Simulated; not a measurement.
**BSb2As3: one candidate of a structure search**

Aim: relax a trial structure of BSb2As3 and see where it ends.

Method: DFT PBE, scalar-relativistic, plane waves, PAW.

1 further run of the same task is left out (it didn't finish).

## 1. Starting point

It takes space group P4/mmm (No. 123, tetragonal). Conventional cell: a = 4.297 Å, b = 4.297 Å, c = 7.444 Å, α = 90.00°, β = 90.00°, γ = 90.00°. B (site symmetry 4/mmm) has 8 Sb at 3.45 Å as nearest neighbours. Sb (site symmetry 4mm) has 1 As at 2.08 Å as nearest neighbours. As (site symmetry mmm) has 2 As at 2.15 Å as nearest neighbours. As (site symmetry 4/mmm) is surrounded by 2 Sb at 2.08 Å and 4 As at 2.15 Å.

Coordinates:

```xyz
6
Lattice="4.2971 0.0000 0.0000 0.0000 4.2971 0.0000 0.0000 0.0000 7.4438" Properties=species:S:1:pos:R:3 pbc="T T T"
B     0.0000    0.0000    0.0000
Sb    2.1486    2.1486    5.8012
Sb    2.1486    2.1486    1.6426
As    0.0000    2.1486    3.7219
As    2.1486    0.0000    3.7219
As    2.1486    2.1486    3.7219
```

The cell is invented: random cell by space group and Wyckoff sites (P4/mmm, No. 123). Its size is a rough estimate.

## 2. Probe: one point on a coarse mesh

The input, input.yaml:

```yaml
crystal:
  lattice:
    - [4.29711409, 0.0, 0.0]
    - [0.0, 4.29711409, 0.0]
    - [0.0, 0.0, 7.44384002]
  atoms:
    - { symbol: B, position: [0.0, 0.0, 0.0] }
    - { symbol: Sb, position: [0.5, 0.5, 0.77932774] }
    - { symbol: Sb, position: [0.5, 0.5, 0.22067226] }
    - { symbol: As, position: [0.0, 0.5, 0.5] }
    - { symbol: As, position: [0.5, 0.0, 0.5] }
    - { symbol: As, position: [0.5, 0.5, 0.5] }
basis:
  ecutwfc: 420
kpoints:
  mp_grid: { grid: [4, 4, 4] }
hamiltonian:
  xc: pbe
scf:
  occupations: { method: gaussian, width: 0.1 }
  lower_state_search: "off"
output:
  forces: true
  stress: true
  eigenvalues: true
```

Launch:

```sh
> dft run input.yaml --threads 1 --pin off --max-ram 2560MiB --backend cpu --events-out ev --progress --plain --runs-dir out
```

The program printed, shortened:

```text
Warning: RAYON_NUM_THREADS=1 ignored (pool sized by the plan → 1); use --threads N
[...]
Pseudopotentials: kind: paw
Pseudopotential: B, paw, valence charge 3, recommended cutoff 420 eV (normal), B.paw
Pseudopotential: Sb, paw, valence charge 15, recommended cutoff 420 eV (normal), Sb.paw
Pseudopotential: As, paw, valence charge 15, recommended cutoff 420 eV (normal), As.paw
Functional definition: PBE
[...]
Crystal: 6 atoms, lattice volume = 137.452 Å³
Basis set: ecut = 420 eV, 2665 PW (Γ), exchange–correlation on 60×60×100 points (8 copies of the dense FFT grid, shifted against one another)
Bands: 47, of which v1, the nominal top of the filled ones, is band 39 counted from 1 (38 counted from 0)
Symmetry: 16 space group operations
Space group: P4/mmm (ITA 123), of the structure as read, at distance tolerance 5.2e-5 Å
k-points: 18 of 64
[...]
SCF iter   1: F=—  HF=-27674.684533 eV  |F-HF|=—  |Δ(HF+E_count)|=         —  Δρ=5.26e-3  dr2=7.32e-2  ethr=1.77e-3  ⟨swp⟩=8.7  Hψ=3713  notcnv=0
[...]
SCF iter   7: F=-27674.667414 eV  HF=-27674.667413 eV  |F-HF|=3.40e-8  |Δ(HF+E_count)|=   1.46e-7  Δρ=4.95e-6  dr2=3.04e-8  ethr=1.28e-10  ⟨swp⟩=9.2  Hψ=4165  notcnv=0
[...]
SCF converged after 7 iterations
Free energy (F): -27674.667414 eV
[...]
E sigma→0 (E₀):  -27674.662244 eV
Entropy (-TS):   -0.010338 eV (-1.723 meV/atom)
Fermi energy:    9.504933 eV
[...]
--- Forces (eV/Å), atoms counted from 1 ---
  atom   1  B     -0.00000000     0.00000000     0.00000000
  atom   2  Sb     0.00000000     0.00000000    14.34635088
  atom   3  Sb     0.00000000     0.00000000   -14.34635088
  atom   4  As     0.00000000    -0.00000000     0.00000000
  atom   5  As     0.00000000     0.00000000     0.00000000
  atom   6  As    -0.00000000     0.00000000     0.00000000
[...]
--- Stress (GPa, compression-positive) ---
       29.111677       0.000000       0.000000
        0.000000      29.111677       0.000000
        0.000000       0.000000      64.790134
  P = ⅓ Tr σ = 41.0045 GPa (410.045 kbar)
--- Band table (eV; the first three rows and the last of 18) ---
[...]
```

Run time: 7.7 s. Hardware: 1 thread of Intel Xeon at 2.70GHz, shared host; peak memory 0.45 GiB.

From the probe: pressure 41.0 GPa, largest force 14.35 eV/Å, gap on this mesh none (metal). A guess like this is first relaxed loosely on the coarse mesh.

## 3. Coarse relaxation

Changes to input.yaml since step 2:

```diff
@@ -25 +25,6 @@
   eigenvalues: true
+relax:
+  adjacent_minimum: "off"
+  f_tol: 0.04
+  max_steps: 70
+  cell: { stress_tol: 0.4 }
```

Launch:

```sh
> dft run input.yaml --threads 1 --pin off --max-ram 2560MiB --backend cpu --events-out ev --progress --plain --runs-dir out
```

The program printed:

```text
Warning: RAYON_NUM_THREADS=1 ignored (pool sized by the plan → 1); use --threads N
Engine: dft, x86_64-unknown-linux-gnu
[... 5 set-up lines as earlier in the session ...]
  parameter kappa = 0.804
  parameter beta = 0.06672455060314922
  exchange = pbe_x(kappa = kappa, mu = beta*pi^2/3)
  correlation = pbe_c(beta = beta)
Crystal: 6 atoms, lattice volume = 137.452 Å³
Basis set: ecut = 420 eV, 2665 PW (Γ), exchange–correlation on 60×60×100 points (8 copies of the dense FFT grid, shifted against one another)
Bands: 47, of which v1, the nominal top of the filled ones, is band 39 counted from 1 (38 counted from 0)
[... 2 set-up lines as earlier in the session ...]
k-points: 18 of 64
Non-local potential: B, projectors of the file, l = 0: 2, l = 1: 2, l = 2: 1
Non-local potential: Sb, projectors of the file, l = 0: 2, l = 1: 2, l = 2: 2, l = 3: 2
Non-local potential: As, projectors of the file, l = 0: 2, l = 1: 2, l = 2: 3, l = 3: 1
PAW form: soft (Blöchl's): semilocal exchange-correlation on the pseudo side does not see the compensation charge
PAW one-centre angular grid: B, 110 points (default); XC on 64 Gauss nodes
PAW one-centre angular grid: Sb, 590 points (default); XC on 64 Gauss nodes
PAW one-centre angular grid: As, 590 points (default); XC on 64 Gauss nodes
Initial density: superposition of atomic densities (neutral atoms: chi_scale 0, normalization atom), corrected by the library's trained network
Initial wavefunctions: pseudopotential atomic-orbital guess
Functional: x = pbe(κ = 0.804, μ = 0.2195149727645171), c = pbe(β = 0.06672455060314922)
SCF iter   1: F=—  HF=-27674.684533 eV  |F-HF|=—  |Δ(HF+E_count)|=         —  Δρ=5.26e-3  dr2=7.32e-2  ethr=1.77e-3  ⟨swp⟩=8.7  Hψ=3713  notcnv=0
preconditioner: auto → LDOS  [insulator: Δε(μ)=0.127 eV  Ē_g=7.770 eV  σ=0.100 eV  W_gap=0.54  n_scr=36 (ndim 8)  ℏωp=16.1 eV  f_vac=0.019  D(μ)=2.00/eV (n_scr^D=6)  ε∞_Penn≈5.3  β→1.0]
SCF iter   2: F=—  HF=-27674.673165 eV  |F-HF|=—  |Δ(HF+E_count)|=   1.14e-2  Δρ=2.44e-3  dr2=1.29e-2  ethr=9.39e-5  ⟨swp⟩=2.4  Hψ=1797  notcnv=0  defer=23
SCF iter   3: F=—  HF=-27674.667804 eV  |F-HF|=—  |Δ(HF+E_count)|=   5.36e-3  Δρ=5.32e-4  dr2=5.30e-4  ethr=1.65e-5  ⟨swp⟩=2.0  Hψ=1597  notcnv=0  defer=23
SCF iter   4: F=—  HF=-27674.667385 eV  |F-HF|=—  |Δ(HF+E_count)|=   4.20e-4  Δρ=1.29e-4  dr2=2.91e-5  ethr=6.79e-7  ⟨swp⟩=2.0  Hψ=1522  notcnv=0  defer=23
SCF iter   5: F=—  HF=-27674.667412 eV  |F-HF|=—  |Δ(HF+E_count)|=   2.76e-5  Δρ=4.68e-5  dr2=3.14e-6  ethr=3.73e-8  ⟨swp⟩=2.0  Hψ=1523  notcnv=0  defer=23
SCF iter   6: F=—  HF=-27674.667413 eV  |F-HF|=—  |Δ(HF+E_count)|=   1.15e-6  Δρ=1.94e-5  dr2=8.83e-7  ethr=4.03e-9  ⟨swp⟩=2.0  Hψ=1254  notcnv=0  defer=23
SCF iter   7: F=-27674.667414 eV  HF=-27674.667413 eV  |F-HF|=3.40e-8  |Δ(HF+E_count)|=   1.46e-7  Δρ=4.95e-6  dr2=3.05e-8  ethr=1.28e-10  ⟨swp⟩=9.1  Hψ=4193  notcnv=0
SCF 1 converged in 7 iterations: F = -27674.667414 eV  dr2 = 3.05e-8
relax step   1: F+E_penalty+E_count = -27674.66741352 eV  Δ(F+E_penalty+E_count) = +0.000e0 eV  max|allowed force component| = 1.435e1 eV/Å  Δτ_max = 0.0000 Å  P = +41.004 GPa  Ω = 137.452 Å³  (7 SCF iters, dr2 threshold 1.00e-7 eV, accepted)
Crystal: 6 atoms, lattice volume = 145.908 Å³
Basis set: ecut = 420 eV, 2905 PW (Γ), exchange–correlation on 60×60×100 points (8 copies of the dense FFT grid, shifted against one another)
Initial density: handed on by an earlier stage of this run
Initial wavefunctions: those handed on with the density
iter 1 solved again at ethr=5.36e-4 eV; its pass at ethr=3.10e-3 eV (dr2=4.18e-1 eV) is discarded
SCF iter   1: F=—  HF=-27680.121825 eV  |F-HF|=—  |Δ(HF+E_count)|=         —  Δρ=1.16e-2  dr2=4.18e-1  ethr=5.36e-4  ⟨swp⟩=1.0  Hψ=4153  notcnv=0
preconditioner: auto → LDOS  [metal: Δε(μ)=0.088 eV  Ē_g=7.342 eV  σ=0.100 eV  W_gap=0.46  n_scr=36 (ndim 8)  ℏωp=15.7 eV  f_vac=0.024  D(μ)=3.09/eV (n_scr^D=16)  β→1.0]
SCF iter   2: F=—  HF=-27680.081489 eV  |F-HF|=—  |Δ(HF+E_count)|=   4.03e-2  Δρ=4.95e-3  dr2=5.73e-2  ethr=5.35e-4  ⟨swp⟩=3.0  Hψ=1793  notcnv=0
SCF iter   3: F=—  HF=-27680.070436 eV  |F-HF|=—  |Δ(HF+E_count)|=   1.11e-2  Δρ=2.46e-3  dr2=2.12e-2  ethr=7.35e-5  ⟨swp⟩=2.3  Hψ=1824  notcnv=0  defer=18
SCF iter   4: F=—  HF=-27680.065585 eV  |F-HF|=—  |Δ(HF+E_count)|=   4.85e-3  Δρ=7.85e-4  dr2=2.83e-3  ethr=2.71e-5  ⟨swp⟩=2.0  Hψ=1219  notcnv=0  defer=18
SCF iter   5: F=—  HF=-27680.065018 eV  |F-HF|=—  |Δ(HF+E_count)|=   5.67e-4  Δρ=1.52e-4  dr2=6.81e-5  ethr=3.63e-6  ⟨swp⟩=2.0  Hψ=1237  notcnv=0  defer=18
SCF iter   6: F=—  HF=-27680.065028 eV  |F-HF|=—  |Δ(HF+E_count)|=   9.96e-6  Δρ=3.85e-5  dr2=3.12e-6  ethr=8.74e-8  ⟨swp⟩=2.0  Hψ=1523  notcnv=0  defer=18
SCF iter   7: F=-27680.065027 eV  HF=-27680.065027 eV  |F-HF|=4.86e-8  |Δ(HF+E_count)|=   9.67e-7  Δρ=1.26e-5  dr2=2.36e-7  ethr=7.69e-10  ⟨swp⟩=10.1  Hψ=4481  notcnv=0
SCF 2 converged in 7 iterations: F = -27680.065027 eV  dr2 = 2.36e-7
relax step   2: F+E_penalty+E_count = -27680.06502665 eV  Δ(F+E_penalty+E_count) = -5.398e0 eV  max|allowed force component| = 5.797e0 eV/Å  Δτ_max = 0.1950 Å  P = +21.475 GPa  Ω = 145.908 Å³  energy of the carried Pulay correction = -2.400e-3 eV  (7 SCF iters, dr2 threshold 6.00e-7 eV, accepted)
Crystal: 6 atoms, lattice volume = 158.242 Å³
Basis set: ecut = 420 eV, 3113 PW (Γ), exchange–correlation on 60×60×100 points (8 copies of the dense FFT grid, shifted against one another)
iter 1 solved again at ethr=1.95e-4 eV; its pass at ethr=3.10e-3 eV (dr2=1.52e-1 eV) is discarded
SCF iter   1: F=—  HF=-27682.416994 eV  |F-HF|=—  |Δ(HF+E_count)|=         —  Δρ=8.36e-3  dr2=1.58e-1  ethr=1.95e-4  ⟨swp⟩=1.0  Hψ=4827  notcnv=0
preconditioner: auto → LDOS  [insulator: Δε(μ)=0.109 eV  Ē_g=7.731 eV  σ=0.100 eV  W_gap=0.56  n_scr=36 (ndim 8)  ℏωp=15.6 eV  f_vac=0.032  D(μ)=3.50/eV (n_scr^D=20)  ε∞_Penn≈5.1  β→1.0]
SCF iter   2: F=—  HF=-27682.408640 eV  |F-HF|=—  |Δ(HF+E_count)|=   8.35e-3  Δρ=5.53e-3  dr2=9.08e-2  ethr=1.95e-4  ⟨swp⟩=2.9  Hψ=1895  notcnv=0
SCF iter   3: F=—  HF=-27682.384325 eV  |F-HF|=—  |Δ(HF+E_count)|=   2.43e-2  Δρ=1.47e-3  dr2=5.38e-3  ethr=1.16e-4  ⟨swp⟩=2.6  Hψ=1761  notcnv=0  defer=9
SCF iter   4: F=—  HF=-27682.383181 eV  |F-HF|=—  |Δ(HF+E_count)|=   1.14e-3  Δρ=3.53e-4  dr2=2.08e-4  ethr=6.89e-6  ⟨swp⟩=2.0  Hψ=1308  notcnv=0  defer=9
SCF iter   5: F=—  HF=-27682.383197 eV  |F-HF|=—  |Δ(HF+E_count)|=   1.64e-5  Δρ=1.01e-4  dr2=1.30e-5  ethr=2.67e-7  ⟨swp⟩=2.0  Hψ=1191  notcnv=0  defer=9
SCF iter   6: F=—  HF=-27682.383200 eV  |F-HF|=—  |Δ(HF+E_count)|=   2.88e-6  Δρ=2.02e-5  dr2=7.36e-7  ethr=1.67e-8  ⟨swp⟩=2.0  Hψ=1519  notcnv=0  defer=9
SCF iter   7: F=-27682.383199 eV  HF=-27682.383200 eV  |F-HF|=3.09e-7  |Δ(HF+E_count)|=   3.15e-7  Δρ=8.11e-6  dr2=3.03e-7  ethr=7.69e-10  ⟨swp⟩=9.2  Hψ=4225  notcnv=0
SCF 3 converged in 7 iterations: F = -27682.383199 eV  dr2 = 3.03e-7
relax step   3: F+E_penalty+E_count = -27682.38319948 eV  Δ(F+E_penalty+E_count) = -2.318e0 eV  max|allowed force component| = 5.777e-1 eV/Å  Δτ_max = 0.1920 Å  P = +11.528 GPa  Ω = 158.242 Å³  energy of the carried Pulay correction = -5.657e-3 eV  (7 SCF iters, dr2 threshold 6.00e-7 eV, accepted)
[... from here on, the SCF cycles and remarks between the steps are left out ...]
relax step   4: F+E_penalty+E_count = -27683.22770824 eV  Δ(F+E_penalty+E_count) = -8.445e-1 eV  max|allowed force component| = 1.289e0 eV/Å  Δτ_max = 0.0226 Å  P = +4.065 GPa  Ω = 175.601 Å³  energy of the carried Pulay correction = -9.809e-3 eV  (6 SCF iters, dr2 threshold 6.00e-7 eV, accepted)
relax step   5: F+E_penalty+E_count = -27683.49838309 eV  Δ(F+E_penalty+E_count) = -2.707e-1 eV  max|allowed force component| = 3.830e-1 eV/Å  Δτ_max = 0.0492 Å  P = +0.766 GPa  Ω = 187.699 Å³  energy of the carried Pulay correction = -1.245e-2 eV  (6 SCF iters, dr2 threshold 6.00e-7 eV, accepted)
relax step   6: F+E_penalty+E_count = -27683.61805952 eV  Δ(F+E_penalty+E_count) = -1.197e-1 eV  max|allowed force component| = 2.065e-1 eV/Å  Δτ_max = 0.0493 Å  P = -0.561 GPa  Ω = 194.657 Å³  energy of the carried Pulay correction = -1.388e-2 eV  (6 SCF iters, dr2 threshold 6.00e-7 eV, accepted)
relax step   7: F+E_penalty+E_count = -27683.62591215 eV  Δ(F+E_penalty+E_count) = -7.853e-3 eV  max|allowed force component| = 1.648e-1 eV/Å  Δτ_max = 0.0386 Å  P = +0.148 GPa  Ω = 193.057 Å³  energy of the carried Pulay correction = -1.355e-2 eV  (6 SCF iters, dr2 threshold 6.00e-7 eV, accepted)
relax step   8: F+E_penalty+E_count = -27683.63543778 eV  Δ(F+E_penalty+E_count) = -9.526e-3 eV  max|allowed force component| = 1.382e-2 eV/Å  Δτ_max = 0.0178 Å  P = -0.066 GPa  Ω = 193.106 Å³  energy of the carried Pulay correction = -1.356e-2 eV  (5 SCF iters, dr2 threshold 6.00e-7 eV, accepted)
relax step   9: F+E_penalty+E_count = -27683.70302262 eV  Δ(F+E_penalty+E_count) = -6.758e-2 eV  max|allowed force component| = 3.547e-4 eV/Å  Δτ_max = 0.0000 Å  P = +0.574 GPa  Ω = 193.106 Å³  stress off target by 8.07e-1 GPa  SCF on the basis re-selected at this cell (its energy is not comparable with the rows above)  (7 SCF iters)
relax step  10: F+E_penalty+E_count = -27683.71109743 eV  Δ(F+E_penalty+E_count) = -8.075e-3 eV  max|allowed force component| = 4.741e-2 eV/Å  Δτ_max = 0.0149 Å  P = -0.082 GPa  Ω = 197.850 Å³  energy of the carried Pulay correction = -7.296e-4 eV  (5 SCF iters, dr2 threshold 6.00e-7 eV, accepted)
relax step  11: F+E_penalty+E_count = -27683.71133719 eV  Δ(F+E_penalty+E_count) = -2.398e-4 eV  max|allowed force component| = 9.733e-3 eV/Å  Δτ_max = 0.0027 Å  P = +0.006 GPa  Ω = 197.561 Å³  energy of the carried Pulay correction = -6.817e-4 eV  (4 SCF iters, dr2 threshold 1.40e-7 eV, accepted)
iter 1 solved again at ethr=2.17e-7 eV; its pass at ethr=3.10e-3 eV (dr2=1.70e-4 eV) is discarded
SCF iter   1: F=—  HF=-27683.711937 eV  |F-HF|=—  |Δ(HF+E_count)|=         —  Δρ=2.17e-5  dr2=2.16e-7  ethr=2.17e-7  ⟨swp⟩=3.1  Hψ=5295  notcnv=0
preconditioner: auto → LDOS  [metal: Δε(μ)=0.013 eV  Ē_g=6.809 eV  σ=0.100 eV  W_gap=0.07  n_scr=38 (ndim 8)  ℏωp=13.9 eV  f_vac=0.076  D(μ)=5.85/eV (n_scr^D=38)  β→1.0]
SCF iter   2: F=—  HF=-27683.711969 eV  |F-HF|=—  |Δ(HF+E_count)|=   3.20e-5  Δρ=7.91e-6  dr2=2.00e-7  ethr=2.77e-10  ⟨swp⟩=3.0  Hψ=1726  notcnv=0
SCF iter   3: F=—  HF=-27683.711968 eV  |F-HF|=—  |Δ(HF+E_count)|=   2.20e-7  Δρ=2.33e-6  dr2=4.00e-9  ethr=2.56e-10  ⟨swp⟩=2.0  Hψ=1545  notcnv=0
SCF iter   4: F=-27683.711968 eV  HF=-27683.711968 eV  |F-HF|=5.49e-10  |Δ(HF+E_count)|=   6.54e-8  Δρ=5.23e-7  dr2=2.84e-10  ethr=4.92e-12  ⟨swp⟩=6.4  Hψ=3365  notcnv=0
SCF 12 converged in 4 iterations: F = -27683.711968 eV  dr2 = 2.84e-10
relax step  12: F+E_penalty+E_count = -27683.71196842 eV  Δ(F+E_penalty+E_count) = -6.312e-4 eV  max|allowed force component| = 9.736e-3 eV/Å  Δτ_max = 0.0000 Å  P = +0.002 GPa  Ω = 197.561 Å³  stress off target by 3.97e-2 GPa  SCF on the basis re-selected at this cell (its energy is not comparable with the rows above)  (4 SCF iters)
basis re-selected at this cell: Δ(F+E_penalty+E_count) = -6.312e-4 eV, ΔP = -0.004 GPa vs the last step (what re-selecting the basis moved, of the pressure what is left beyond the Pulay correction that the steps carried, after the strain that the cell walked since its last selection, with what the two solves' SCF thresholds leave and, on support functions, any second-order correction that the steps lacked; it is no measure of the basis error at this ecutwfc). This SCF's stress stands 3.97e-2 GPa from its target on what of the cell is left free (relax.cell.stress_tol is 4.00e-1 GPa) and its largest allowed force component is 9.74e-3 eV/Å (relax.f_tol is 4.00e-2 eV/Å): within both
SCF converged after 4 iterations
Free energy (F): -27683.711968 eV
Harris-Foulkes:  -27683.711968 eV  (|F-HF|=5.49e-10)
Internal energy: -27683.682694 eV  (E = F + TS)
E sigma→0 (E₀):  -27683.697331 eV
Entropy (-TS):   -0.029274 eV (-4.879 meV/atom)
Fermi energy:    5.134570 eV
--- Per-component energies (eV) ---
  E_band       = -1410.443148
  E_kinetic    = 745.798552
  E_local      = -12589.344058  (includes V_loc(G=0)·N_el)
  E_nonlocal   = -1271.772633
  E_hartree    = 6224.070567
  E_xc         = -536.029169
  E_vxc        = -453.795970  (∫ρ·V_xc dr)
  E_paw        = -14731.128231  (= ΣΔE_a)
  E_vpaw       = -289.470311  (= ΣTr[D̂ρ^β])
  E_aug_tail   = 0.000021  (compensation charges beyond the density's cutoff)
  E_ewald      = -5525.277744
  E_smearing   = -0.029274  (= −TS)
  E_closure    = -0.000000  (closes the sum)
  Σ components = -27683.711968   (vs F -27683.711968, Δ=0.00e0)
--- Forces (eV/Å), atoms counted from 1 ---
  atom   1  B     -0.00000000    -0.00000000     0.00000000
  atom   2  Sb     0.00000000     0.00000000    -0.00973561
  atom   3  Sb     0.00000000     0.00000000     0.00973561
  atom   4  As     0.00000000     0.00000000     0.00000000
  atom   5  As     0.00000000     0.00000000     0.00000000
  atom   6  As     0.00000000     0.00000000     0.00000000
  max |Σ_I F_I| component: 4.73e-30 eV/Å
--- Stress (GPa, compression-positive) ---
       -0.016972       0.000000       0.000000
        0.000000      -0.016972       0.000000
        0.000000       0.000000       0.039672
  P = ⅓ Tr σ = 0.0019 GPa (0.019 kbar)
--- Band table (eV; the first three rows and the last of 18) ---
  k-point 0: bands = ["-31.7634", "-31.6966", "-31.6912", "-31.6718", "-31.6718", "-30.8306", "-30.7955", "-30.7912", "-30.7817", "-30.7712", "-30.7712", "-30.6953", "-30.6940", "-30.6940", "-30.6905", "-23.9181", "-23.7818", "-23.7818", "-23.7502", "-23.7483", "-23.7385", "-23.7367", "-23.6728", "-23.6728", "-23.5973", "-9.4867", "-4.8786", "-4.4086", "-2.8975", "-1.5201", "-1.2912", "-1.2912", "0.4371", "1.7410", "3.1837", "3.9429", "3.9429", "5.1729", "5.6207", "5.6299", "5.6299", "6.0594", "6.0594", "7.1111", "7.3940", "7.3940", "9.7729"]
  k-point 1: bands = ["-31.7634", "-31.6966", "-31.6912", "-31.6718", "-31.6718", "-30.8306", "-30.7955", "-30.7912", "-30.7817", "-30.7712", "-30.7712", "-30.6953", "-30.6940", "-30.6940", "-30.6905", "-23.9182", "-23.7818", "-23.7818", "-23.7502", "-23.7483", "-23.7385", "-23.7367", "-23.6728", "-23.6728", "-23.5973", "-9.4853", "-4.9598", "-4.4086", "-2.6379", "-1.4626", "-1.2899", "-1.2899", "0.3237", "0.8599", "3.8896", "3.8896", "4.3121", "5.1668", "5.6234", "5.6234", "5.8063", "6.2428", "6.2428", "6.9596", "7.3418", "7.3418", "9.8060"]
  k-point 2: bands = ["-31.7634", "-31.6966", "-31.6912", "-31.6718", "-31.6718", "-30.8306", "-30.7955", "-30.7912", "-30.7817", "-30.7712", "-30.7712", "-30.6953", "-30.6940", "-30.6940", "-30.6905", "-23.9182", "-23.7818", "-23.7818", "-23.7502", "-23.7483", "-23.7385", "-23.7367", "-23.6728", "-23.6728", "-23.5973", "-9.4839", "-5.0307", "-4.4086", "-2.3588", "-1.3094", "-1.2886", "-1.2886", "-0.1765", "0.5839", "3.8406", "3.8406", "5.1449", "5.1608", "5.6201", "5.6201", "6.0766", "6.4506", "6.4506", "7.1003", "7.2628", "7.2628", "8.3609"]
  k-point 17: bands = ["-31.7274", "-31.6910", "-31.6775", "-31.6690", "-31.6690", "-30.8387", "-30.8387", "-30.7897", "-30.7897", "-30.7760", "-30.7727", "-30.6953", "-30.6928", "-30.6928", "-30.6928", "-23.9178", "-23.7820", "-23.7820", "-23.7488", "-23.7487", "-23.7373", "-23.7370", "-23.6729", "-23.6729", "-23.5968", "-7.9259", "-6.2224", "-6.2224", "-4.6518", "-1.8284", "0.2070", "0.9265", "1.6754", "2.2970", "2.2970", "4.3013", "4.3013", "5.1771", "5.2173", "5.2173", "5.9676", "6.3951", "6.3951", "6.6424", "7.7023", "7.7886", "7.9175"]
--- Relaxed structure (10 steps of the walk, 10 accepted, 2 SCFs on fresh bases) ---
  F+E_penalty+E_count = -27683.71196842 eV   max|allowed force component| = 9.736e-3 eV/Å   (the final SCF, on the basis selected at the relaxed cell)
  cell:  # Å, volume = 197.5610 Å³
    - [4.762518678888242, 1.784023030434777e-33, 0.0]
    - [1.784023030434777e-33, 4.762518678888242, 0.0]
    - [0.0, 0.0, 8.710192132821316]
  atoms:
    - { symbol: B, position: [-5.2942619142965846e-34, 8.1920416249932e-35, 1.2428878796004768e-18] }
    - { symbol: Sb, position: [0.5, 0.5, 0.8466857479994571] }
    - { symbol: Sb, position: [0.5, 0.5, 0.15331425200054297] }
    - { symbol: As, position: [8.123470662148201e-34, 0.5, 0.5] }
    - { symbol: As, position: [0.5, 1.4691693528705513e-35, 0.5] }
    - { symbol: As, position: [0.5, 0.5, 0.5] }
```

Wall time 2.1 min (1 thread of Intel Xeon at 2.70GHz, shared host); peak memory 0.53 GiB.

Step by step:

| step | E - E(step 1) (eV/cell) | largest force component (eV/Å) | pressure (GPa) | volume (Å³) |
| --- | --- | --- | --- | --- |
| 1 | 0.0000 | 14.3464 | 41.00 | 137.45 |
| 2 | -5.3976 | 5.7967 | 21.48 | 145.91 |
| 3 | -7.7158 | 0.5777 | 11.53 | 158.24 |
| 4 | -8.5603 | 1.2889 | 4.07 | 175.60 |
| 5 | -8.8310 | 0.3830 | 0.77 | 187.70 |
| 6 | -8.9506 | 0.2065 | -0.56 | 194.66 |
| 7 | -8.9585 | 0.1648 | 0.15 | 193.06 |
| 8 | -8.9680 | 0.0138 | -0.07 | 193.11 |
| 9 | -9.0356 | 0.0004 | 0.57 | 193.11 |
| 10 | -9.0437 | 0.0474 | -0.08 | 197.85 |
| 11 | -9.0439 | 0.0097 | 0.01 | 197.56 |
| 12 | -9.0446 | 0.0097 | 0.00 | 197.56 |

Step 1 is the start. Steps 9, 12 each repeat the geometry before them on a plane-wave basis chosen anew, so the energy can jump there without any move.

|  | before | after | change |
| --- | --- | --- | --- |
| a (Å) | 4.297 | 4.763 | +10.8 % |
| b (Å) | 4.297 | 4.763 | +10.8 % |
| c (Å) | 7.444 | 8.710 | +17.0 % |
| volume (Å³/atom) | 22.91 | 32.93 | +43.7 % |
| shortest distance (Å) | 2.079 | 2.381 | +14.5 % |
| space group (0.01 Å) | P4/mmm | P4/mmm | same |

The run keeps the 16 symmetry operations of the start, so it could not have lowered the symmetry.

[end of part 1 of 2]
